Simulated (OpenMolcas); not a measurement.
# F: a chain of runs

Wanted: a series of 9 runs (ROHF/6-31G*, CASSCF(7,4)/6-31G*, CASPT2(7,4)/6-31G*, CASPT2[IPEA 0](7,4)/6-31G*, SC-NEVPT2(7,4)/6-31G*, PC-NEVPT2(7,4)/6-31G*, MC-PDFT[tPBE](7,4)/6-31G*, MC-PDFT[ftPBE](7,4)/6-31G*, and more) of F. 

The results are computed with OpenMolcas 26.06.

52 further runs of the same task are left out: 52 set aside as unsound or not needed.

### 1 The energy at ROHF/6-31G(d) (spherical functions) (run 1)

The input, struct.xyz:

```xyz
1

F      0.000000     0.000000     0.000000
```

The input, step1.inp:

```
&gateway
  baslib = $CurrDir
  coord = struct.xyz
  basis = 6-31Gs
  group = NoSym

&seward

&scf
  uhf
  spin = 2
  prorbitals = 1 1

&rasscf
  fileorb = $Project.UnaOrb
  spin = 2
  nactel = 1 0 0
  inactive = 4
  ras2 = 1
  outorbitals = Canonical
  orblisting = Nothing
```

The basis set 6-31G* is read from a file made from the Basis Set Exchange's data (not shown).

On the command line:

```
$ export MOLCAS_MEM=1860
$ pymolcas step1.inp > step1.log
```

The log of the run:

```text
--- Start Module: gateway ---
[...]
--- Stop Module: gateway /rc=_RC_ALL_IS_WELL_ ---
[...]
      Basis functions           14
[...]
--- Start Module: scf ---
[...]
       Convergence after   9 Iterations
[...]
::    Total SCF energy                                -99.3634120219
[...]
      Total spin, S                                     0.5013122723
[...]
--- Stop Module: scf /rc=_RC_ALL_IS_WELL_ ---
[...]
--- Start Module: rasscf ---
[...]
      Number of active orbitals                  1
[...]
      Spin quantum number                      0.5
[...]
      Active orbitals                            1
[...]
      Number of CSFs                             1
[...]
      Number of root(s) required                 1
[...]
      Convergence after  5 iterations
[...]
      printout of CI-coefficients larger than  0.05 for root  1
      energy=     -99.360261
      conf/sym  1     Coeff  Weight
             1  u   1.00000 1.00000
      Natural orbitals and occupation numbers for root  1
      sym 1:   1.000000
      ************************************************************************************************************************
      *                                                    Final results                                                     *
[...]
::    RASSCF root number  1 Total energy:    -99.36026111
[...]
      Total electronic charge=    9.000000
      Total            charge=   -0.000000
[...]
      Dipole Moment (debye):
      Origin of the operator (angstrom)=    0.0000    0.0000    0.0000
                   X=  3.6818E-16               Y=  9.2770E-16               Z=  6.3946E-16           Total=  1.1854E-15
      Quadrupole Moment (debye*angstrom):
[...]
--- Stop Module: rasscf /rc=_RC_ALL_IS_WELL_ ---
[...]
```

Run time: 6.9 s. Hardware: 1 thread of AMD EPYC 7R43 (Zen 3), shared host; peak memory 0.36 GiB.

### 2 The F atom: the energy at CASSCF(7,4)/6-31G(d) (spherical functions) (run 2)

struct.xyz is that of step 1.

The input, step2.inp:

```
>>> EXPORT MOLCAS_PRINT=2

&GATEWAY
  BasLib
  $CurrDir
  Coord
  struct.xyz
  Basis
  6-31Gs
  Group
  NoSym

&SEWARD

&RASSCF
  FileOrb
  $CurrDir/step1.RasOrb
  Spin
  2
  Nactel
  7 0 0
  Inactive
  1
  Ras2
  4
  OrbListing
  Nothing
```

The basis set 6-31G* is read from a file made from the Basis Set Exchange's data (not shown).

Run the same way, it converges to -99.36026 Eh (log not shown).

Runs 3 to 4 aren't shown in full; the table further down has their settings and results.

### 3 The F atom: a single-point energy at SC-NEVPT2(7,4)/6-31G(d) (spherical functions) (run 5)

struct.xyz is that of step 2.

The input, step5.input:

```
&gateway
  baslib = $CurrDir
  coord = struct.xyz
  basis = 6-31Gs
  group = NoSym

&seward

&rasscf
  fileorb = $CurrDir/step2.RasOrb
  spin = 2
  nactel = 7 0 0
  inactive = 1
  ras2 = 4
  orblisting = Nothing

&caspt2
  sc-nevpt2
  frozen = 1
```

The basis set 6-31G* is read from a file made from the Basis Set Exchange's data (not shown).

On the command line:

```
$ export MOLCAS_MEM=1860
$ pymolcas step5.input > step5.log
```

The log of the run:

```text
--- Start Module: gateway ---
[...]
--- Stop Module: gateway /rc=_RC_ALL_IS_WELL_ ---
[...]
      Basis functions           14
[...]
--- Start Module: rasscf ---
[...]
      Number of active orbitals                  4
[...]
      Spin quantum number                      0.5
[...]
      Active orbitals                            4
[...]
      Number of CSFs                             4
[...]
      Number of root(s) required                 1
[...]
 ###    WARNING: Problems in orbital optimization.                           ###
 ###############################################################################
  Warning: In symmetry  1, orbital p=   2 has diagonal density matrix element D(p,p) close to two. (2 - D(p,p))=  0.000000E+00
[...]
 ###    WARNING: Problems in orbital optimization.                           ###
 ###############################################################################
  Warning: In symmetry  1, orbital p=   2 has diagonal density matrix element D(p,p) close to two. (2 - D(p,p))=  0.000000E+00
[...]
 ###    WARNING: Problems in orbital optimization.                           ###
 ###############################################################################
  Warning: In symmetry  1, orbital p=   2 has diagonal density matrix element D(p,p) close to two. (2 - D(p,p))= -8.881784E-16
[...]
 ###    WARNING: Problems in orbital optimization.                           ###
 ###############################################################################
  Warning: In symmetry  1, orbital p=   2 has diagonal density matrix element D(p,p) close to two. (2 - D(p,p))=  8.881784E-16
[...]
      Convergence after  4 iterations
[...]
      printout of CI-coefficients larger than  0.05 for root  1
      energy=     -99.360261
      conf/sym  1111     Coeff  Weight
             1  222u   1.00000 1.00000
      Natural orbitals and occupation numbers for root  1
      sym 1:   2.000000   2.000000   2.000000   1.000000
      ************************************************************************************************************************
      *                                                    Final results                                                     *
[...]
::    RASSCF root number  1 Total energy:    -99.36026111
[...]
      Total electronic charge=    9.000000
      Total            charge=    0.000000
[...]
      Dipole Moment (debye):
      Origin of the operator (angstrom)=    0.0000    0.0000    0.0000
                   X=  3.6818E-16               Y=  9.2770E-16               Z=  6.3946E-16           Total=  1.1854E-15
      Quadrupole Moment (debye*angstrom):
[...]
--- Stop Module: rasscf /rc=_RC_ALL_IS_WELL_ ---
[...]
--- Start Module: caspt2 ---
[...]
 ###    WARNING: User changed nr of frozen orbitals.                         ###
 ###############################################################################
[...]
      E2 (Variational):          -0.1095924461
[...]
      E2 (Variational):          -0.1092779967
      Total energy:             -99.4695391104
[...]
      Reference weight:           0.98027
[...]
::    SC-NEVPT2 Root  1     Total energy:    -99.46953911
[...]
--- Stop Module: caspt2 /rc=_RC_ALL_IS_WELL_ ---
[...]
```

Wall time 4.5 s (1 thread of AMD EPYC 7R43 (Zen 3), shared host); peak memory 0.36 GiB.

Runs 6 to 8 aren't shown in full; the table further down has their settings and results.

### 4 The F atom: a single-point energy at MRCI(7,4)/6-31G(d) (spherical functions) (run 9)

struct.xyz is that of step 3.

The input, step9.inp:

```
>>> EXPORT MOLCAS_PRINT=2

&GATEWAY
  BASLIB = $CurrDir
  COORD = struct.xyz
  BASIS = 6-31Gs
  GROUP = NoSym

&SEWARD

&RASSCF
  FILEORB = $CurrDir/step2.RasOrb
  SPIN = 2
  NACTEL = 7 0 0
  INACTIVE = 1
  RAS2 = 4
  ORBLISTING = Nothing

&MOTRA
  LUMORB
  FROZEN = 1

&GUGA
  ELECTRONS = 7
  SPIN = 2
  INACTIVE = 0
  ACTIVE = 4
  CIALL = 1

&MRCI
  SDCI
```

The basis set 6-31G* is read from a file made from the Basis Set Exchange's data (not shown).

Run the same way, it converges to -99.49308 Eh (log not shown).

### 5 The series

| run | level | active rule | inactive | energy (Eh) | dipole moment (D) of the reference | wall time |
| --- | --- | --- | --- | --- | --- | --- |
| 1 | ROHF/6-31G* (spherical functions) | – | – | -99.360261 | 0.00 | 6.9 s |
| 2 | CASSCF(7,4)/6-31G* (spherical functions) | full valence | 1 | -99.360261 | 0.00 | 4.8 s |
| 3 | CASPT2(7,4)/6-31G* (spherical functions) | full valence | 1 | -99.487836 | 0.00 | 5.1 s |
| 4 | CASPT2[IPEA 0](7,4)/6-31G* (spherical functions) | full valence | 1 | -99.489791 | 0.00 | 5.1 s |
| 5 | SC-NEVPT2(7,4)/6-31G* (spherical functions) | full valence | 1 | -99.469539 | 0.00 | 4.5 s |
| 6 | PC-NEVPT2(7,4)/6-31G* (spherical functions) | full valence | 1 | -99.469854 | 0.00 | 3.9 s |
| 7 | MC-PDFT[tPBE](7,4)/6-31G* (spherical functions) | full valence | 1 | -99.603299 | 0.00 | 5.1 s |
| 8 | MC-PDFT[ftPBE](7,4)/6-31G* (spherical functions) | full valence | 1 | -99.634097 | 0.00 | 5.4 s |
| 9 | MRCI(7,4)/6-31G* (spherical functions) | full valence | 1 | -99.493076 | 0.00 | 4.8 s |

### 6 Summary of results

| quantity | value |
| --- | --- |
| F atom, run 9: total energy | -99.49308 Eh |
| F atom, run 9: dipole moment (CASSCF density) | 0.00 D |

In words: Below the ROHF energy at the same shape and in the same basis (6-31G*): CASSCF(7,4) +0.0 mEh; CASPT2(7,4) -127.6 mEh; CASPT2[IPEA 0](7,4) -129.5 mEh; SC-NEVPT2(7,4) -109.3 mEh; PC-NEVPT2(7,4) -109.6 mEh; MRCI(7,4) -132.8 mEh. Active-space methods hold only the correlation inside their space unless a perturbation or CI step follows. All runs together took 46 s, the longest 6.9 s.
